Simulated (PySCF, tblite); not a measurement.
# H₇NOSi₂: metal-cation adducts, part 2 of 4

tblite 0.8.0 and PySCF 2.14.0. Atoms count from 0. Earlier steps stand in the parts before.

## 11. Vibrational analysis with GFN2-xTB

What the job is given:

```
{"job": {"kind": "ir", "xc": "GFN2-xTB", "basis": "xTB"}, "charge": 1, "multiplicity": 1}
N      2.245940     0.193824     0.186709
Si     0.603644     1.059294    -0.271040
O     -0.467057     0.052586     0.311421
Si    -1.889799    -0.749380     0.748164
H      2.147253    -0.758673    -0.188704
H      2.193844     0.055361     1.204385
H      0.665946     1.071915    -1.722441
H      0.692403     2.302650     0.473804
H     -2.560532     0.199581     1.623526
H     -1.342661    -1.927283     1.414680
H     -2.538685    -1.008700    -0.528260
Al     3.941223     0.951667    -0.325322
```

What it wrote:

```text
mode    cm-1     km/mol
  1      11.6      0.31
  2      33.7      2.82
  3      46.5      0.10
  4      84.2      2.09
  5     100.5      8.35
  6     176.3     11.06
  7     391.5     26.52
  8     444.4    119.66
  9     492.4    159.27
 10     525.3     96.84
 11     535.5     51.21
 12     571.3     40.12
 13     594.1     40.56
 14     600.8     62.02
 15     727.7    162.85
 16     735.6    177.65
 17     741.0    190.43
 18     750.3    239.86
 19     792.7    408.33
 20     810.9     57.86
 21     959.3    270.64
 22    1119.8    645.53
 23    1425.1     85.85
 24    2295.4    199.30
 25    2334.7    137.87
 26    2337.8    113.22
 27    2352.7    232.22
 28    2359.1    168.74
 29    3183.3     42.87
 30    3210.1     47.42
ZPE 183.890  H(298)-E 212.366  G(298)-E 91.730 kJ/mol  S 404.62 J/(mol K)
```

Which atoms move in the most intense modes:

```csv
cm⁻¹,km/mol,atoms
736,177.7,"H8 41 %, H10 39 %"
741,190.4,"H9 62 %, H10 17 %, H8 15 %"
750,239.9,"H7 41 %, H6 41 %"
793,408.3,"H9 33 %, H10 26 %, H8 26 %"
959,270.6,"H4 41 %, H5 41 %, N0 15 %"
1120,645.5,"O2 74 %, Si1 22 %"
2295,199.3,H9 96 %
2353,232.2,H6 92 %
```

## 12. Optimising the geometry at PBE0-D3(BJ)/def2-SVP

This step treats AlH₇NOSi₂+, `N[SiH2]O[SiH3].[Al+]`.

Settings changed since step 11:

```diff
@@ -1,2 +1,2 @@
-{"job": {"kind": "ir", "xc": "GFN2-xTB", "basis": "xTB"}, "charge": 1, "multiplicity": 1}
+{"job": {"xc": "PBE0", "basis": "def2-SVP", "d3": "d3bj", "grid": 1, "kind": "geom"}, "charge": 1, "multiplicity": 1}
 N      2.245940     0.193824     0.186709
```

What it wrote:

```text
step   0  E = -954.59394464  max force = 0.025723
step   1  E = -954.60339390  max force = 0.004702
step   2  E = -954.60369607  max force = 0.001897
step   3  E = -954.60382312  max force = 0.001330
step   4  E = -954.60388026  max force = 0.001236
step   5  E = -954.60393598  max force = 0.001062
step   6  E = -954.60397075  max force = 0.000696
step   7  E = -954.60397648  max force = 0.000257
optimisation converged
```

Wall time 62 s (1 thread of Arm Neoverse N1, shared host); peak memory 0.52 GiB.

The steps of the relaxation:

```csv
step,energy from step 0 (eV),largest force component (eV/Å)
0,0.0000,1.3227
1,-0.2571,0.2418
2,-0.2653,0.0975
3,-0.2688,0.0684
4,-0.2704,0.0636
5,-0.2719,0.0546
6,-0.2728,0.0358
7,-0.2730,0.0132
```

Close pairs (by a distance rule), those that changed most:

```csv
bond,before (Å),after (Å),change (Å)
N0–Al11,1.926,2.111,+0.184
N0–Si1,1.912,1.855,-0.057
Si3–H8,1.455,1.486,+0.031
Si1–O2,1.581,1.612,+0.031
Si3–H10,1.455,1.486,+0.031
Si1–H7,1.452,1.483,+0.031
Si1–H6,1.453,1.483,+0.030
Si3–H9,1.460,1.484,+0.025
```

The end geometry stands in the next job.

```csv
at the end point,value
"rotational constants (GHz, main isotopes)","12.828, 0.750, 0.723"
```

## 13. Single point (AlH7NOSi2+): PBE0-D3(BJ)/def2-TZVP

Geometry: PBE0-D3(BJ)/def2-SVP.

What the job is given:

```
{"job": {"kind": "sp", "xc": "PBE0", "basis": "def2-TZVP", "d3": "d3bj", "grid": 2}, "charge": 1, "multiplicity": 1}
N      2.321000     0.215409     0.230273
Si     0.667174     0.923719    -0.222965
O     -0.424500    -0.106924     0.364557
Si    -1.970196    -0.719082     0.701574
H      2.347700    -0.753834    -0.118846
H      2.346878     0.111988     1.255061
H      0.723858     0.987915    -1.703408
H      0.681049     2.254801     0.429896
H     -2.676105     0.279123     1.546864
H     -1.757171    -1.999003     1.422485
H     -2.666775    -0.925970    -0.595081
Al     4.098776     1.174358    -0.381803
```

What it wrote:

```text
coarse grid: 11360 points
cycle   1  E = -954.9479566088  dE =  3.338e-01  |g| = 7.945e-01  |ddm| = 2.447e+00
cycle   2  E = -954.7202113768  dE =  2.277e-01  |g| = 1.350e+00  |ddm| = 1.137e+00
cycle   3  E = -955.0584448304  dE = -3.382e-01  |g| = 1.219e-01  |ddm| = 7.484e-01
cycle   4  E = -955.0608830735  dE = -2.438e-03  |g| = 5.283e-02  |ddm| = 9.538e-02
cycle   5  E = -955.0613630475  dE = -4.800e-04  |g| = 1.827e-02  |ddm| = 3.691e-02
cycle   6  E = -955.0614348373  dE = -7.179e-05  |g| = 1.056e-03  |ddm| = 1.175e-02
cycle   7  E = -955.0614350822  dE = -2.449e-07  |g| = 3.032e-04  |ddm| = 1.525e-03
final grid: 95552 points
cycle   8  E = -955.0572064972  dE = -2.353e-05  |g| = 7.345e-03  |ddm| = 1.560e-02
cycle   9  E = -955.0571900288  dE =  1.647e-05  |g| = 1.188e-02  |ddm| = 8.893e-03
cycle  10  E = -955.0572160581  dE = -2.603e-05  |g| = 5.904e-04  |ddm| = 5.683e-03
cycle  11  E = -955.0572161015  dE = -4.342e-08  |g| = 2.622e-04  |ddm| = 3.706e-04
cycle  12  E = -955.0572161148  dE = -1.326e-08  |g| = 6.054e-05  |ddm| = 1.733e-04
cycle  13  E = -955.0572161155  dE = -7.249e-10  |g| = 7.578e-06  |ddm| = 4.092e-05
converged SCF energy = -955.0572161155
```

Run time: 17 s. Hardware: 1 thread of Arm Neoverse N1, shared host; peak memory 0.69 GiB.

## 14. Optimising the geometry with GFN2-xTB

This step treats H₇LiNOSi₂+, `N[SiH2]O[SiH3].[Li+]`.

What the job is given:

```
{"job": {"kind": "relax", "xc": "GFN2-xTB", "basis": "xTB"}, "charge": 1, "multiplicity": 1}
N      2.397200     0.184300     0.245500
Si     0.763900     0.711400    -0.080600
O     -0.372200    -0.356100     0.506300
Si    -2.002300    -0.650700     0.675400
H      2.780500    -0.577100    -0.269000
H      2.747100     0.217500     1.182600
H      0.614200     0.820800    -1.546600
H      0.584500     2.020300     0.633500
H     -2.653700     0.416300     1.477600
H     -2.159400    -1.957300     1.434900
H     -2.686500    -0.780800    -0.638300
Li     0.394000    -2.216300     0.261100
```

What it wrote:

```text
step      E/eV     max force
  0    -381.79005    1.626
  1    -381.89932    0.866
  2    -381.97521    0.709
  3    -382.01187    0.745
  4    -382.12421    1.017
  5    -382.18550    0.883
  6    -382.27659    0.995
  7    -382.32943    0.807
  8    -382.37574    0.893
  9    -382.44141    0.878
 10    -382.46616    0.463
 11    -382.48125    0.454
 12    -382.49075    0.373
 13    -382.52171    0.472
 14    -382.54824    0.659
 15    -382.59949    0.684
 16    -382.63390    0.606
 17    -382.66793    0.527
 18    -382.69172    0.503
 19    -382.71160    0.340
 20    -382.72439    0.332
 21    -382.73191    0.251
 22    -382.73657    0.160
 23    -382.73954    0.131
 24    -382.74135    0.120
 25    -382.74312    0.100
 26    -382.74503    0.123
 27    -382.74674    0.137
 28    -382.74819    0.116
 29    -382.74954    0.118
 30    -382.75093    0.125
 31    -382.75262    0.144
 32    -382.75432    0.179
 33    -382.75602    0.159
 34    -382.75769    0.122
 35    -382.75901    0.105
 36    -382.75979    0.067
 37    -382.76041    0.086
 38    -382.76130    0.098
 39    -382.76255    0.125
 40    -382.76384    0.105
 41    -382.76471    0.056
 42    -382.76516    0.053
 43    -382.76545    0.059
 44    -382.76578    0.071
 45    -382.76613    0.063
 46    -382.76655    0.058
 47    -382.76699    0.064
 48    -382.76732    0.045
 49    -382.76747    0.026
 50    -382.76754    0.030
 51    -382.76762    0.031
 52    -382.76776    0.048
 53    -382.76792    0.047
 54    -382.76804    0.025
 55    -382.76810    0.028
 56    -382.76816    0.028
 57    -382.76827    0.043
 58    -382.76847    0.065
 59    -382.76875    0.068
 60    -382.76899    0.043
 61    -382.76911    0.026
 62    -382.76919    0.026
 63    -382.76932    0.040
 64    -382.76955    0.060
 65    -382.76985    0.063
 66    -382.77010    0.050
 67    -382.77028    0.041
 68    -382.77050    0.055
 69    -382.77090    0.079
 70    -382.77150    0.088
 71    -382.77205    0.060
 72    -382.77231    0.031
 73    -382.77239    0.027
 74    -382.77245    0.045
 75    -382.77256    0.042
 76    -382.77304    0.040
 77    -382.77329    0.013
 78    -382.77334    0.015
 79    -382.77336    0.015
 80    -382.77341    0.016
 81    -382.77349    0.017
 82    -382.77359    0.013
 83    -382.77365    0.012
 84    -382.77367    0.014
 85    -382.77368    0.013
 86    -382.77371    0.015
 87    -382.77376    0.012
 88    -382.77381    0.009
```

Along the way: (not every step is listed)

```csv
step,energy from step 0 (eV),largest force (eV/Å)
0,0.0000,1.6257
1,-0.1093,0.8659
2,-0.1852,0.7090
3,-0.2218,0.7453
4,-0.3342,1.0168
5,-0.3954,0.8833
6,-0.4865,0.9952
7,-0.5394,0.8075
8,-0.5857,0.8930
15,-0.8094,0.6845
22,-0.9465,0.1600
29,-0.9595,0.1178
36,-0.9697,0.0667
43,-0.9754,0.0591
50,-0.9775,0.0301
57,-0.9782,0.0434
64,-0.9795,0.0600
71,-0.9820,0.0597
78,-0.9833,0.0149
83,-0.9836,0.0121
84,-0.9836,0.0145
85,-0.9836,0.0127
86,-0.9837,0.0149
87,-0.9837,0.0117
88,-0.9838,0.0086
```

Distances of close pairs at the start and the end, largest changes first:

```csv
bond,before (Å),after (Å),change (Å)
N0–Li11,3.127,2.072,-1.055
Si3–Li11,2.892,3.375,+0.482
Si1–Li11,2.971,2.693,-0.277
O2–Li11,2.027,1.927,-0.100
Si3–H9,1.519,1.459,-0.060
Si1–H7,1.502,1.454,-0.048
Si3–H10,1.487,1.455,-0.032
Si3–H8,1.485,1.455,-0.030
```

The next job starts from the end point, and lists it.

## 15. Infrared spectrum with GFN2-xTB

What the job is given:

```
{"job": {"kind": "ir", "xc": "GFN2-xTB", "basis": "xTB"}, "charge": 1, "multiplicity": 1}
N      2.121618    -0.258403     0.263295
Si     0.594545     0.586219    -0.013331
O     -0.365827    -0.638883     0.541314
Si    -2.050434    -0.592337     0.580182
H      2.663928    -0.370947    -0.586236
H      2.736209     0.243331     0.894717
H      0.366729     0.787468    -1.434966
H      0.476580     1.739661     0.863535
H     -2.400248     0.536871     1.428741
H     -2.309490    -1.909211     1.152984
H     -2.471455    -0.421078    -0.801861
Li     1.045103    -1.870630     0.993956
```

What it wrote:

```text
mode    cm-1     km/mol
  1      55.2      0.03
  2      73.2      4.06
  3     156.4      1.42
  4     157.8      2.62
  5     243.6     18.65
  6     302.2    116.90
  7     305.0     20.49
  8     363.6    121.21
  9     502.6     92.16
 10     547.7      8.10
 11     567.7     15.04
 12     609.6    124.27
 13     656.9    106.32
 14     728.7    404.86
 15     729.0    240.96
 16     733.4     28.90
 17     762.9    200.10
 18     784.1    554.61
 19     793.3    149.51
 20     857.7     70.03
 21     862.0    161.49
 22     903.2    400.43
 23    1513.2    104.93
 24    2286.2    176.04
 25    2325.5     27.98
 26    2332.5     89.14
 27    2342.5    631.84
 28    2348.6    169.99
 29    3403.7      3.92
 30    3429.8     21.60
ZPE 189.475  H(298)-E 215.579  G(298)-E 104.858 kJ/mol  S 371.36 J/(mol K)
```

Which atoms move in the most intense modes:

```csv
cm⁻¹,km/mol,atoms
729,404.9,"H7 35 %, H6 34 %"
729,241.0,"H9 53 %, H10 17 %, H8 14 %"
763,200.1,"H8 44 %, H10 43 %"
784,554.6,"N0 39 %, Si1 32 %"
903,400.4,"O2 48 %, Si1 13 %, H4 11 %, H5 11 %"
2286,176.0,H9 96 %
2342,631.8,"H7 35 %, H6 30 %, H10 20 %, H8 10 %"
2349,170.0,"H7 46 %, H6 45 %"
```

## 16. Optimising the geometry at PBE0-D3(BJ)/def2-SVP

This step treats H₇LiNOSi₂+, `N[SiH2]O[SiH3].[Li+]`.

Settings changed since step 15:

```diff
@@ -1,2 +1,2 @@
-{"job": {"kind": "ir", "xc": "GFN2-xTB", "basis": "xTB"}, "charge": 1, "multiplicity": 1}
+{"job": {"xc": "PBE0", "basis": "def2-SVP", "d3": "d3bj", "grid": 1, "kind": "geom"}, "charge": 1, "multiplicity": 1}
 N      2.121618    -0.258403     0.263295
```

What it wrote:

```text
step   0  E = -719.93576235  max force = 0.020311
step   1  E = -719.94291353  max force = 0.007092
step   2  E = -719.94320121  max force = 0.002833
step   3  E = -719.94329762  max force = 0.001974
step   4  E = -719.94332603  max force = 0.000945
step   5  E = -719.94334273  max force = 0.000414
step   6  E = -719.94334408  max force = 0.000142
optimisation converged
```

Wall time 43 s (1 thread of Arm Neoverse N1, shared host); peak memory 0.52 GiB.

Along the way:

```csv
step,energy from step 0 (eV),largest force component (eV/Å)
0,0.0000,1.0444
1,-0.1946,0.3647
2,-0.2024,0.1457
3,-0.2050,0.1015
4,-0.2058,0.0486
5,-0.2063,0.0213
6,-0.2063,0.0073
```

Close pairs (by a distance rule), those that changed most:

```csv
bond,before (Å),after (Å),change (Å)
Si1–Li11,2.693,2.631,-0.062
Si1–O2,1.653,1.702,+0.049
O2–Si3,1.686,1.725,+0.039
O2–Li11,1.927,1.892,-0.035
Si3–H10,1.455,1.485,+0.030
Si3–H8,1.455,1.485,+0.030
Si1–H7,1.454,1.480,+0.027
Si1–H6,1.454,1.481,+0.027
```

The next job starts from the end point, and lists it.

```csv
at the end point,value
point group (found at 0.08 Å tolerance),Cs
"rotational constants (GHz, main isotopes)","8.281, 1.902, 1.622"
```

## 17. Single point (H₇LiNOSi₂+): PBE0-D3(BJ)/def2-TZVP

Geometry: PBE0-D3(BJ)/def2-SVP.

What the job is given:

```
{"job": {"kind": "sp", "xc": "PBE0", "basis": "def2-TZVP", "d3": "d3bj", "grid": 2}, "charge": 1, "multiplicity": 1}
N      2.183618    -0.260629     0.262359
Si     0.683781     0.635155    -0.048305
O     -0.389014    -0.561549     0.511862
Si    -2.110250    -0.630357     0.605986
H      2.744144    -0.468449    -0.566753
H      2.817381     0.174531     0.935929
H      0.479196     0.861582    -1.497038
H      0.587132     1.841253     0.804768
H     -2.555711     0.475468     1.491333
H     -2.384797    -1.969458     1.187508
H     -2.641002    -0.492005    -0.774087
Li     0.991663    -1.772073     0.967951
```

What it wrote:

```text
coarse grid: 10816 points
cycle   1  E = -720.2051445046  dE =  3.676e-01  |g| = 8.264e-01  |ddm| = 2.409e+00
cycle   2  E = -719.9656070483  dE =  2.395e-01  |g| = 1.382e+00  |ddm| = 1.012e+00
cycle   3  E = -720.3228340051  dE = -3.572e-01  |g| = 1.173e-01  |ddm| = 7.110e-01
cycle   4  E = -720.3249557089  dE = -2.122e-03  |g| = 5.969e-02  |ddm| = 9.215e-02
cycle   5  E = -720.3256261965  dE = -6.705e-04  |g| = 1.267e-02  |ddm| = 3.358e-02
cycle   6  E = -720.3256589180  dE = -3.272e-05  |g| = 1.220e-03  |ddm| = 8.561e-03
cycle   7  E = -720.3256592461  dE = -3.281e-07  |g| = 2.388e-04  |ddm| = 1.128e-03
final grid: 94504 points
cycle   8  E = -720.3115328868  dE = -1.509e-04  |g| = 7.916e-03  |ddm| = 3.343e-02
cycle   9  E = -720.3115228280  dE =  1.006e-05  |g| = 1.052e-02  |ddm| = 8.806e-03
cycle  10  E = -720.3115449604  dE = -2.213e-05  |g| = 7.916e-04  |ddm| = 5.310e-03
cycle  11  E = -720.3115450606  dE = -1.002e-07  |g| = 3.537e-04  |ddm| = 5.383e-04
cycle  12  E = -720.3115450793  dE = -1.868e-08  |g| = 1.527e-04  |ddm| = 2.198e-04
cycle  13  E = -720.3115450834  dE = -4.058e-09  |g| = 1.413e-05  |ddm| = 7.685e-05
converged SCF energy = -720.3115450834
```

Run time: 13 s. Hardware: 1 thread of Arm Neoverse N1, shared host; peak memory 0.65 GiB.

## 18. Relaxing the molecule with GFN2-xTB

This step treats H₇LiNOSi₂+, `N[SiH2]O[SiH3].[Li+]`.

What the job is given:

```
{"job": {"kind": "relax", "xc": "GFN2-xTB", "basis": "xTB"}, "charge": 1, "multiplicity": 1}
N      2.397200     0.184300     0.245500
Si     0.763900     0.711400    -0.080600
O     -0.372200    -0.356100     0.506300
Si    -2.002300    -0.650700     0.675400
H      2.780500    -0.577100    -0.269000
H      2.747100     0.217500     1.182600
H      0.614200     0.820800    -1.546600
H      0.584500     2.020300     0.633500
H     -2.653700     0.416300     1.477600
H     -2.159400    -1.957300     1.434900
H     -2.686500    -0.780800    -0.638300
Li     3.725900     1.438700    -0.728800
```

What it wrote:

```text
step      E/eV     max force
  0    -381.65057    2.515
  1    -381.83522    1.347
  2    -381.93759    1.295
  3    -381.99696    0.812
  4    -382.04533    0.595
  5    -382.07138    0.416
  6    -382.09312    0.459
  7    -382.10816    0.348
  8    -382.12094    0.462
  9    -382.13570    0.457
 10    -382.14986    0.321
 11    -382.15896    0.205
 12    -382.16417    0.153
 13    -382.16781    0.190
 14    -382.17143    0.245
 15    -382.17595    0.216
 16    -382.18155    0.223
 17    -382.18784    0.234
 18    -382.19329    0.214
 19    -382.19710    0.166
 20    -382.20063    0.206
 21    -382.20470    0.221
 22    -382.20885    0.274
 23    -382.21241    0.248
 24    -382.21536    0.178
 25    -382.21790    0.223
 26    -382.22006    0.173
 27    -382.22169    0.112
 28    -382.22300    0.106
 29    -382.22447    0.124
 30    -382.22632    0.167
 31    -382.22854    0.156
 32    -382.23112    0.152
 33    -382.23401    0.191
 34    -382.23702    0.188
 35    -382.23992    0.146
 36    -382.24189    0.108
 37    -382.24311    0.099
 38    -382.24455    0.138
 39    -382.24733    0.230
 40    -382.25146    0.263
 41    -382.25553    0.191
 42    -382.25773    0.124
 43    -382.25846    0.066
 44    -382.25880    0.055
 45    -382.25934    0.081
 46    -382.25998    0.076
 47    -382.26045    0.042
 48    -382.26069    0.038
 49    -382.26081    0.024
 50    -382.26088    0.025
 51    -382.26096    0.029
 52    -382.26108    0.036
 53    -382.26122    0.039
 54    -382.26134    0.032
 55    -382.26141    0.015
 56    -382.26143    0.014
 57    -382.26146    0.013
 58    -382.26150    0.023
 59    -382.26157    0.032
 60    -382.26167    0.030
 61    -382.26175    0.019
 62    -382.26179    0.016
 63    -382.26183    0.015
 64    -382.26187    0.022
 65    -382.26192    0.021
 66    -382.26195    0.011
 67    -382.26197    0.007
```

Along the way: (not every step is listed)

```csv
step,energy from step 0 (eV),largest force (eV/Å)
0,0.0000,2.5148
1,-0.1846,1.3466
2,-0.2870,1.2947
3,-0.3464,0.8116
4,-0.3948,0.5953
5,-0.4208,0.4156
6,-0.4425,0.4594
7,-0.4576,0.3484
8,-0.4704,0.4618
13,-0.5172,0.1900
18,-0.5427,0.2144
23,-0.5618,0.2484
28,-0.5724,0.1061
33,-0.5834,0.1907
38,-0.5940,0.1384
43,-0.6079,0.0662
48,-0.6101,0.0380
53,-0.6106,0.0388
58,-0.6109,0.0230
62,-0.6112,0.0163
63,-0.6113,0.0150
64,-0.6113,0.0222
65,-0.6113,0.0214
66,-0.6114,0.0112
67,-0.6114,0.0067
```

Distances of close pairs at the start and the end, largest changes first:

```csv
bond,before (Å),after (Å),change (Å)
N0–Li11,2.071,1.939,-0.132
Si1–O2,1.666,1.590,-0.076
N0–Si1,1.747,1.818,+0.071
Si3–H9,1.519,1.459,-0.060
Si1–H7,1.502,1.458,-0.044
Si3–H10,1.487,1.457,-0.030
Si3–H8,1.485,1.457,-0.029
N0–H4,0.996,1.020,+0.024
```

The end geometry stands in the next job.

## 19. Vibrational analysis with GFN2-xTB

What the job is given:

```
{"job": {"kind": "ir", "xc": "GFN2-xTB", "basis": "xTB"}, "charge": 1, "multiplicity": 1}
N      2.263315     0.258983     0.145661
Si     0.641058     0.988823    -0.229059
O     -0.451943    -0.015160     0.341772
Si    -1.904214    -0.734736     0.737402
H      2.218813    -0.693883    -0.215322
H      2.274849     0.131723     1.157375
H      0.627723     1.020919    -1.686604
H      0.665912     2.239083     0.519795
H     -2.574791     0.232902     1.595203
H     -1.458864    -1.944746     1.421097
H     -2.558024    -0.970690    -0.542970
Li     3.995294     0.973769    -0.351882
```

What it wrote:

```text
mode    cm-1     km/mol
  1     -27.4      0.86
  2      41.7     25.90
  3      59.9     25.32
  4      93.1      2.21
  5     120.5     20.51
  6     198.9     52.72
  7     383.9     95.63
  8     425.1    112.83
  9     523.5    106.42
 10     532.1    142.33
 11     573.1     52.55
 12     601.7     48.03
 13     603.0     61.86
 14     662.2    119.92
 15     732.6    224.06
 16     742.1    183.91
 17     746.9    210.69
 18     751.3    374.26
 19     797.9    354.05
 20     920.4     38.92
 21     970.6    238.41
 22    1107.2    654.32
 23    1501.5     71.38
 24    2287.7    217.87
 25    2292.9     49.65
 26    2295.2    309.26
 27    2316.3    409.72
 28    2321.1    112.70
 29    3323.0      0.01
 30    3347.6      1.65
ZPE 187.220  H(298)-E 214.945  G(298)-E 98.987 kJ/mol  S 388.92 J/(mol K)
```

The strongest bands and the atoms that carry them (share of the mass-weighted mode):

```csv
cm⁻¹,km/mol,atoms
733,224.1,"H6 39 %, H7 39 %, Si1 12 %"
751,374.3,"H10 30 %, H8 29 %, H7 16 %, H6 16 %"
798,354.1,"H9 30 %, H10 26 %, H8 26 %, Si3 10 %"
971,238.4,"H5 41 %, H4 41 %, N0 14 %"
1107,654.3,"O2 75 %, Si1 19 %"
2288,217.9,"H6 78 %, H7 15 %"
2295,309.3,"H9 78 %, H7 13 %"
2316,409.7,"H10 65 %, H8 28 %"
```

## 20. Relaxing the molecule at PBE0-D3(BJ)/def2-SVP

This step treats H7LiNOSi2+, `N[SiH2]O[SiH3].[Li+]`.

Settings changed since step 19:

```diff
@@ -1,2 +1,2 @@
-{"job": {"kind": "ir", "xc": "GFN2-xTB", "basis": "xTB"}, "charge": 1, "multiplicity": 1}
+{"job": {"xc": "PBE0", "basis": "def2-SVP", "d3": "d3bj", "grid": 1, "kind": "geom"}, "charge": 1, "multiplicity": 1}
 N      2.263315     0.258983     0.145661
```

What it wrote:

```text
step   0  E = -719.91361281  max force = 0.013984
step   1  E = -719.91965445  max force = 0.003336
step   2  E = -719.91980292  max force = 0.001046
step   3  E = -719.91984933  max force = 0.000810
step   4  E = -719.91989704  max force = 0.000480
step   5  E = -719.91992706  max force = 0.000452
step   6  E = -719.91993915  max force = 0.000139
optimisation converged
```

Wall time 43 s (1 thread of Arm Neoverse N1, shared host); peak memory 0.47 GiB.

The steps of the relaxation:

```csv
step,energy from step 0 (eV),largest force component (eV/Å)
0,0.0000,0.7191
1,-0.1644,0.1715
2,-0.1684,0.0538
3,-0.1697,0.0417
4,-0.1710,0.0247
5,-0.1718,0.0232
6,-0.1721,0.0071
```

Distances of close pairs at the start and the end, largest changes first:

```csv
bond,before (Å),after (Å),change (Å)
Si3–H8,1.457,1.487,+0.031
Si3–H10,1.457,1.488,+0.031
Si1–H7,1.458,1.487,+0.029
Si1–H6,1.458,1.487,+0.029
Si1–O2,1.590,1.618,+0.028
Si3–H9,1.459,1.485,+0.026
O2–Si3,1.668,1.688,+0.020
N0–Li11,1.939,1.951,+0.013
```

The final coordinates are the input of the step that follows.

```csv
at the end point,value
point group (found at 0.08 Å tolerance),Cs
"rotational constants (GHz, main isotopes)","14.111, 1.304, 1.238"
```

[end of part 2 of 4]
